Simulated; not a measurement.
# MgZr2N2: the cost of one run

Program: an electronic-structure code. Level of theory: DFT PBE, scalar-relativistic, plane waves, PAW. These are calculated values, not measurements.

**1. The system as given**

Symmetry: P6_3/mmc, No. 194, hexagonal system. Conventional cell: a = 3.429 Å, b = 3.429 Å, c = 14.843 Å, α = 90.00°, β = 90.00°, γ = 120.00°. Around Mg (site symmetry -3m) lie 6 N at 2.50 Å. Around Zr (site symmetry 3m) lie 3 N at 2.22 Å and 1 Zr at 2.36 Å. Around N (site symmetry 3m) lie 3 Zr at 2.22 Å and 3 Mg at 2.50 Å.

Coordinates:

```xyz
10
Lattice="3.4294 0.0000 0.0000 -1.7147 2.9700 0.0000 0.0000 0.0000 14.8432" Properties=species:S:1:pos:R:3 pbc="T T T"
Mg    0.0000    0.0000    7.4216
Mg    0.0000    0.0000    0.0000
Zr    1.7147    0.9900    4.8885
Zr    0.0000    1.9800   12.3101
Zr    1.7147    0.9900    2.5331
Zr    0.0000    1.9800    9.9548
N     0.0000    1.9800    5.8896
N     1.7147    0.9900   13.3112
N     0.0000    1.9800    1.5320
N     1.7147    0.9900    8.9536
```

Recipe of the guess: species swapped into a database cell of CaIn2P2 (P6_3/mmc, No. 194), with Mg on the Ca sites, Zr on the In sites and N on the P sites. Its size is a rough estimate.

**2. The guess as it stands, on a coarse mesh**

File input.yaml:

```yaml
crystal:
  lattice:
    - [3.42942353, 0.0, 0.0]
    - [-1.71471176, 2.9699679, 0.0]
    - [0.0, 0.0, 14.84321489]
  atoms:
    - { symbol: Mg, position: [0.0, 0.0, 0.5] }
    - { symbol: Mg, position: [0.0, 0.0, 0.0] }
    - { symbol: Zr, position: [0.66666667, 0.33333333, 0.32934001] }
    - { symbol: Zr, position: [0.33333333, 0.66666667, 0.82934001] }
    - { symbol: Zr, position: [0.66666667, 0.33333333, 0.17065999] }
    - { symbol: Zr, position: [0.33333333, 0.66666667, 0.67065999] }
    - { symbol: "N", position: [0.33333333, 0.66666667, 0.39679] }
    - { symbol: "N", position: [0.66666667, 0.33333333, 0.89679] }
    - { symbol: "N", position: [0.33333333, 0.66666667, 0.10321] }
    - { symbol: "N", position: [0.66666667, 0.33333333, 0.60321] }
basis:
  ecutwfc: 420
kpoints:
  mp_grid: { grid: [6, 6, 2] }
hamiltonian:
  xc: pbe
scf:
  occupations: { method: gaussian, width: 0.1 }
  lower_state_search: "off"
output:
  forces: true
  stress: true
  eigenvalues: true
```

Run with:

```bash
dft run input.yaml --threads 1 --pin off --max-ram 2560MiB --backend cpu --events-out ev --progress --plain --runs-dir out
```

**Question.** How long does this run take on 1 thread of Intel Xeon Platinum 8488C (Sapphire Rapids), shared host, and how much memory does it need?

About 5.2 s, with a peak of 0.47 GiB.
